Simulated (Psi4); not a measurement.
# A workflow on H4Hf (HfH4)

We compute a structure relaxation (singlet H4Hf, B97-3c/def2-mTZVP), then a single-point energy (doublet H4Hf+, UB97-3c/def2-mTZVP), then a structure relaxation (doublet H4Hf+, UB97-3c/def2-mTZVP), then the energy (singlet H4Hf, B97-3c/def2-mTZVP) of H4Hf and its partners. 

Program for the calculation: Psi4 1.11.

## (1) Starting point

H4Hf: 5 atoms, total charge 0, spin state singlet. SMILES: `[H][Hf]([H])([H])[H]`. Geometry: a GFN2-xTB relaxation, a rough one for these elements and not checked as a minimum. The run starts from this shape.

Bond lengths: Hf1–H2 1.864 Å, Hf1–H3 1.863 Å, Hf1–H4 1.864 Å, Hf1–H5 1.864 Å. Angles: H2–Hf1–H3 109.5°, H2–Hf1–H4 109.5°, H2–Hf1–H5 109.4°, H3–Hf1–H4 109.5°, H3–Hf1–H5 109.5°, H4–Hf1–H5 109.5°.

## (2) A geometry optimisation at B97-3c/def2-mTZVP (density fitting, core potential) (run 1)

h4hf.xyz reads:

```xyz
5
H4Hf
Hf     0.000070     0.000180    -0.000140
H      0.010430    -0.017760     1.863600
H      1.753220     0.010280    -0.631130
H     -0.886000     1.525370    -0.601880
H     -0.877720    -1.518080    -0.630450
```

calc.py reads:

```python
import psi4

psi4.set_memory('1600 MB')
psi4.set_num_threads(1)
psi4.set_output_file('h4hf.out', False)

with open('h4hf.xyz') as f:
    atoms = ''.join(f.readlines()[2:])
m = psi4.geometry('0 1\n' + atoms + '')

result, w = psi4.optimize("B97-3C", return_wfn=True)
print('E =', round(result, 9))
print(m.to_string(dtype='xyz', units='Angstrom'))
for k, v in sorted(psi4.core.scalar_variables().items()):
    print(f'{k:45s} {v:18.10f}')
```

The run is started by

```bash
python calc.py
```

h4hf.out:

```text
Psi4 1.11 release

gradient() will perform analytic gradient computation.

   => Loading Basis Set <=

    Name: DEF2-MTZVP
    Role: ORBITAL
    Keyword: BASIS

    !!!  WARNING: ECP capability is in beta. Please check occupations closely.  !!!

   => B973C: Empirical Dispersion <=

        s6 =       1.000000
        s8 =       1.500000
        a1 =       0.370000
        a2 =       4.100000
        s9 =       1.000000

[... 157 lines left out ...]
   @DF-RKS iter   4:   -50.43604775477392   -9.12976e-03   4.43764e-05 DIIS
[... 191 lines left out ...]
	                                 ==> Convergence Check <==
[... 177 lines left out ...]
    Two-Electron Energy =                  52.9308345156691686
[... 217 lines left out ...]
   @DF-RKS iter   5:   -50.43641774601948   -6.59242e-11   2.15375e-07 DIIS
[... 160 lines left out ...]
	  Convergence Criteria     1.00e-06 *    3.00e-04 *             o    1.20e-03 *             o
[... 13 lines left out ...]
    Final optimized geometry and variables:
    Molecular point group: c1
    Full point group: C1

    Geometry (in Angstrom), charge = 0, multiplicity = 1:

    HF          -0.000000038646     0.000004363744    -0.000001187221
    H            0.010354786846    -0.017671893797     1.842343023636
    H            1.733573107852     0.010073077087    -0.623884350135
    H           -0.875993648061     1.507765181244    -0.594974712652
    H           -0.867927346362    -1.500945508373    -0.623271983182

[set-up sections that repeat, and orbital energies of the middle runs, are left out above]
```

The script printed:

```text
Optimizer: Optimization complete!
E = -50.436417746
5
0 1 H4Hf
Hf                   -0.000000038646     0.000004363744    -0.000001187221
H                     0.010354786846    -0.017671893797     1.842343023636
H                     1.733573107852     0.010073077087    -0.623884350135
H                    -0.875993648061     1.507765181244    -0.594974712652
H                    -0.867927346362    -1.500945508373    -0.623271983182

B973C DISPERSION CORRECTION ENERGY                 -0.0046425720
CURRENT ENERGY                                    -50.4364177461
CURRENT REFERENCE ENERGY                          -50.4364177461
DD SOLVATION ENERGY                                 0.0000000000
DFT FUNCTIONAL TOTAL ENERGY                       -50.4270401020
DFT TOTAL ENERGY                                  -50.4364177461
DFT VV10 ENERGY                                     0.0000000000
DFT XC ENERGY                                      -7.4573113275
DISPERSION CORRECTION ENERGY                       -0.0046425720
GRID ELECTRONS ALPHA                                7.9999993110
GRID ELECTRONS BETA                                 7.9999993110
GRID ELECTRONS TOTAL                               15.9999986220
NUCLEAR REPULSION ENERGY                           14.8415097690
ONE-ELECTRON ENERGY                              -110.6411851897
OPTIMIZATION ITERATIONS                             3.0000000000
PCM POLARIZATION ENERGY                             0.0000000000
PE ENERGY                                           0.0000000000
SCF ITERATION ENERGY                              -50.4364177461
SCF ITERATIONS                                      7.0000000000
SCF TOTAL ENERGY                                  -50.4364177461
TWO-ELECTRON ENERGY                                52.8299466462
XC GRID RADIAL POINTS                              75.0000000000
XC GRID SPHERICAL POINTS                          302.0000000000
XC GRID TOTAL POINTS                           109800.0000000000
```

Wall time 7.2 s (1 thread of INTEL XEON PLATINUM 8581C at 2.30GHz (Emerald Rapids), shared host); peak memory 0.4 GiB.

The path in brief:

| step | energy from the first frame kept (eV) | largest force (eV/Å) |
| --- | --- | --- |
| 0 | 0.0000 | 0.2311 |
| 1 | -0.0078 | 0.1117 |
| 2 | -0.0100 | 0.0040 |

After the run. Bond lengths: Hf1–H2 1.842 Å, Hf1–H3 1.842 Å, Hf1–H4 1.842 Å, Hf1–H5 1.842 Å. Angles: H2–Hf1–H3 109.5°, H2–Hf1–H4 109.5°, H2–Hf1–H5 109.5°, H3–Hf1–H4 109.5°, H3–Hf1–H5 109.5°, H4–Hf1–H5 109.5°.

## (3) The doublet cation: the energy at UB97-3c/def2-mTZVP (density fitting, core potential) (run 2)

job.py reads:

```python
import psi4

psi4.set_memory(1600000000)
psi4.set_num_threads(1)
psi4.core.set_output_file('output.dat', False)

molecule = psi4.geometry("""
1 2
Hf
H 1 1.842458
H 1 1.842446 2 109.47288
H 1 1.842472 3 109.48324 2 120.01517
H 1 1.842447 3 109.45945 2 -119.9761
""")

psi4.set_options({
    'reference': 'uks',
})

energy_value = psi4.energy('b97-3c')
print(f'total energy {energy_value:.8f} hartree = {energy_value * 27.211386:.5f} eV')
```

The run is started by

```bash
python job.py
```

output.dat:

```text
=> Loading Basis Set <=

    Name: DEF2-MTZVP
    Role: ORBITAL
    Keyword: BASIS

    !!!  WARNING: ECP capability is in beta. Please check occupations closely.  !!!

   => B973C: Empirical Dispersion <=

        s6 =       1.000000
        s8 =       1.500000
        a1 =       0.370000
        a2 =       4.100000
        s9 =       1.000000

[... 154 lines left out ...]
   @DF-UKS iter   1:   -49.97339705136430   -7.20583e-02   5.67324e-03 ADIIS/DIIS
[... 9 lines left out ...]
   @DF-UKS iter  11:   -50.02911918192178   -4.91186e-04   2.47451e-03 ADIIS/DIIS
[... 9 lines left out ...]
   @DF-UKS iter  21:   -50.05429119519669   -8.19282e-05   1.16104e-04 ADIIS/DIIS
[... 17 lines left out ...]
   @S   Expected:                5.000000000E-01
[... 51 lines left out ...]
    Total Energy =                        -50.0543375996243611
[... 18 lines left out ...]
 ------------------------------------------------------------------------------------
     Multipole            Electronic (a.u.)      Nuclear  (a.u.)        Total (a.u.)
 ------------------------------------------------------------------------------------

 L = 1.  Multiply by 2.5417464519 to convert [e a0] to [Debye]
 Dipole X            :         -0.0018172            0.0013666           -0.0004507
 Dipole Y            :          0.0002225            0.0000065            0.0002290
 Dipole Z            :         -0.0008114            0.0003846           -0.0004268
 Magnitude           :                                                    0.0006616

 ------------------------------------------------------------------------------------

	total time  =          5 seconds =       0.08 minutes
```

The script printed:

```text
total energy -50.05433760 hartree = -1362.04790 eV
```

It took 6.6 s on 1 thread of INTEL XEON PLATINUM 8581C at 2.30GHz (Emerald Rapids), shared host; peak memory 0.35 GiB.

## (4) The doublet cation: a structure relaxation at UB97-3c/def2-mTZVP (density fitting, core potential) (run 3)

calc.inp reads:

```
memory 1.6 GB

molecule molecule1 {
  1 2
  Hf
  H 1 R2
  H 1 R3 2 A3
  H 1 R4 3 A4 2 D4
  H 1 R5 3 A5 2 D5

  R2 = 1.842458
  R3 = 1.842446
  A3 = 109.47288
  R4 = 1.842472
  A4 = 109.48324
  D4 = 120.01517
  R5 = 1.842447
  A5 = 109.45945
  D5 = -119.9761
  symmetry c1
}

set reference uks

energy_value, wavefunction = optimize("b97-3c", return_wfn=True)
print_variables()
```

The run is started by

```bash
psi4 calc.inp calc.out -n 1
```

calc.out:

```text
Psi4 1.11 release

gradient() will perform analytic gradient computation.

   => Loading Basis Set <=

    Name: DEF2-MTZVP
    Role: ORBITAL
    Keyword: BASIS

    !!!  WARNING: ECP capability is in beta. Please check occupations closely.  !!!

   => B973C: Empirical Dispersion <=

        s6 =       1.000000
        s8 =       1.500000
        a1 =       0.370000
        a2 =       4.100000
        s9 =       1.000000

[... 178 lines left out ...]
   @DF-UKS iter  25:   -50.05433757174142   -2.52889e-07   2.86387e-06 DIIS
[... 408 lines left out ...]
    Two-Electron Energy =                  48.4852217338210068
[... 506 lines left out ...]
   @DF-UKS iter   1:   -50.05860442303907    5.68210e-03   6.91742e-05 DIIS
[... 307 lines left out ...]
    Nuclear Repulsion Energy =             14.7281263536394214
[... 504 lines left out ...]
  "SCF DIPOLE"                         =>      -0.000665266967 ... -0.000529109208 1 by 3
[... 3 lines left out ...]
    Psi4 run time: 0:00:20.11

[set-up sections that repeat, and orbital energies of the middle runs, are left out above]
```

Standard output:

```text
Optimizer: Optimization complete!
```

Run time: 21 s. Hardware: 1 thread of INTEL XEON PLATINUM 8581C at 2.30GHz (Emerald Rapids), shared host; peak memory 0.4 GiB.

The path in brief:

| step | energy from the first frame kept (eV) | largest force (eV/Å) |
| --- | --- | --- |
| 0 | 0.0000 | 0.3958 |
| 1 | -0.0717 | 0.2031 |
| 2 | -0.1110 | 0.1121 |
| 3 | -0.1163 | 0.0189 |
| 4 | -0.1164 | 0.0020 |
| 5 | -0.1163 | 0.0005 |

After the run. Bond lengths: Hf1–H2 1.857 Å, Hf1–H3 1.857 Å, Hf1–H4 1.857 Å, Hf1–H5 1.857 Å. Angles: H2–Hf1–H3 115.5°, H2–Hf1–H4 98.0°, H2–Hf1–H5 115.5°, H3–Hf1–H4 115.5°, H3–Hf1–H5 98.0°, H4–Hf1–H5 115.5°.

## (5) The energy at B97-3c/def2-mTZVP (density fitting, core potential) (run 4)

h4hf.in reads:

```
memory 1600 MB

molecule geom {
  0 1
  Hf
  H 1 1.856914
  H 1 1.857032 2 115.48564
  H 1 1.857048 2 98.0122 3 -123.28305
  H 1 1.856931 2 115.46747 4 -123.25894
  units angstrom
}

set reference rks

result, w = energy("b97-3c", return_wfn=True)
print_variables()
```

The run is started by

```bash
psi4 h4hf.in h4hf.out -n 1
```

h4hf.out:

```text
Psi4 1.11 release

   => Loading Basis Set <=

    Name: DEF2-MTZVP
    Role: ORBITAL
    Keyword: BASIS

    !!!  WARNING: ECP capability is in beta. Please check occupations closely.  !!!

   => B973C: Empirical Dispersion <=

        s6 =       1.000000
        s8 =       1.500000
        a1 =       0.370000
        a2 =       4.100000
        s9 =       1.000000

[... 151 lines left out ...]
                           Total Energy        Delta E     RMS |[F,P]|
[... 6 lines left out ...]
   @DF-RKS iter   5:   -50.43211160572489   -5.37575e-06   3.74452e-05 DIIS
[... 37 lines left out ...]
    Nuclear Repulsion Energy =             14.7298786980612046
[... 5 lines left out ...]
    Total Energy =                        -50.4321142833898506
[... 43 lines left out ...]
  "SCF TOTAL ENERGY"                   =>     -50.432114283390
[... 5 lines left out ...]
  Array Variable Map:
  ----------------------------------------------------------------------------
  "CURRENT DIPOLE"                     =>      -0.000259874025 ... -0.000195979262 1 by 3
  "SCF DIPOLE"                         =>      -0.000259874025 ... -0.000195979262 1 by 3
  "SCF TOTAL ENERGIES"                 =>     -49.906264834731 ... -50.432114283390 1 by 8

    Psi4 run time: 0:00:02.67
```

Run time: 3.6 s. Hardware: 1 thread of INTEL XEON PLATINUM 8581C at 2.30GHz (Emerald Rapids), shared host; peak memory 0.36 GiB.

## (6) Summary of results

| quantity | value |
| --- | --- |
| run 1, B97-3c/def2-mTZVP: total energy at the end | -50.43642 Eh |
| run 1, B97-3c/def2-mTZVP: dipole moment | 0.00 D |
| run 1, B97-3c/def2-mTZVP: HOMO energy | -7.22 eV |
| run 1, B97-3c/def2-mTZVP: LUMO energy | -3.07 eV |
| run 1, B97-3c/def2-mTZVP: HOMO–LUMO gap | 4.16 eV |
| doublet cation, run 2: total energy | -50.05434 Eh |
| doublet cation, run 2: HOMO energy (highest over α and β) | -13.73 eV |
| doublet cation, run 2: LUMO energy (lowest over α and β) | -13.63 eV |
| doublet cation, run 2: ⟨S²⟩ | 0.755 |
| doublet cation, run 3: total energy at the end | -50.05861 Eh |
| doublet cation, run 3: HOMO energy (highest over α and β) | -13.69 eV |
| doublet cation, run 3: LUMO energy (lowest over α and β) | -13.34 eV |
| doublet cation, run 3: ⟨S²⟩ | 0.755 |
| run 4, B97-3c/def2-mTZVP: total energy | -50.43211 Eh |
| run 4, B97-3c/def2-mTZVP: HOMO energy | -7.04 eV |
| run 4, B97-3c/def2-mTZVP: LUMO energy | -3.16 eV |
| run 4, B97-3c/def2-mTZVP: HOMO–LUMO gap | 3.88 eV |
| adiabatic ionisation energy (to the doublet cation, no zero-point term) | 10.281 eV |

The adiabatic ionisation energy (to the doublet cation, no zero-point term) is 10.28 eV (237 kcal/mol). The optimisation (run 1, B97-3c/def2-mTZVP) took 3 steps and changed the energy by -0.010 eV. The optimisation (doublet cation, run 3) took 6 steps and changed the energy by -0.116 eV.
